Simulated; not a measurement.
# C₂H₄OSSi: geometry optimisation

Program: an electronic-structure code. Level of theory: RKS PBE-D4/def2-SVP. These are calculated values, not measurements.

**1. Where the work starts**

9 atoms, charge 0, spin multiplicity 1.

Atoms are counted from 1 here; the program's logs count them from 0.

Bond lengths: O1–C2 1.217 Å, C2–Si3 1.927 Å, C2–H6 1.137 Å, Si3–C4 1.873 Å, Si3–S5 2.129 Å, Si3–H7 1.497 Å, C4–S5 1.871 Å, C4–H8 1.105 Å, C4–H9 1.105 Å. Angles: O1–C2–Si3 122.9°, O1–C2–H6 121.7°, Si3–C2–H6 115.4°, C2–Si3–C4 116.1°, C2–Si3–S5 115.2°, C2–Si3–H7 115.2°, C4–Si3–S5 55.3°, C4–Si3–H7 121.0°, S5–Si3–H7 121.0°, Si3–C4–S5 69.3°, Si3–C4–H8 118.5°, Si3–C4–H9 120.1°, S5–C4–H8 114.1°, S5–C4–H9 114.1°, H8–C4–H9 113.2°, Si3–S5–C4 55.4°.

As a file:

```tsv
atom	x (Å)	y (Å)	z (Å)
O1	-0.7387	1.5818	2.2065
C2	-0.8058	1.1301	1.0788
Si3	0.6459	0.1756	0.2463
C4	0.1621	-1.1623	-0.9718
S5	0.7597	0.3661	-1.8707
H6	-1.7398	1.2514	0.4416
H7	1.8842	0.0490	1.0774
H8	0.8252	-2.0397	-1.0836
H9	-0.9042	-1.3983	-1.1417
```

**2. Relaxation**

File input.yaml:

```yaml
crystal:
  periodic: [false, false, false]
  atoms:
    - { symbol: O, position_ang: [-0.738695, 1.581762, 2.206477] }
    - { symbol: C, position_ang: [-0.805844, 1.130092, 1.078837] }
    - { symbol: Si, position_ang: [0.645858, 0.175622, 0.246258] }
    - { symbol: C, position_ang: [0.162148, -1.162318, -0.971767] }
    - { symbol: S, position_ang: [0.759664, 0.366144, -1.870659] }
    - { symbol: H, position_ang: [-1.739773, 1.251431, 0.441568] }
    - { symbol: H, position_ang: [1.884235, 0.048973, 1.077434] }
    - { symbol: H, position_ang: [0.825212, -2.039688, -1.08358] }
    - { symbol: H, position_ang: [-0.904204, -1.398318, -1.141667] }
basis:
  gaussian: { orbitals: def2-SVP }
hamiltonian:
  xc: pbe
  dispersion: d4
output:
  forces: true
relax:
  f_tol: 0.003
  max_steps: 120
```

On the command line:

```bash
dft run input.yaml --threads 1 --pin off --max-ram 2560MiB --backend cpu --events-out ev --progress --plain --runs-dir out
```

Q: Estimate wall time and peak memory on 1 thread of Arm Neoverse V1, shared host.

About 19 s, with a peak of 0.15 GiB.
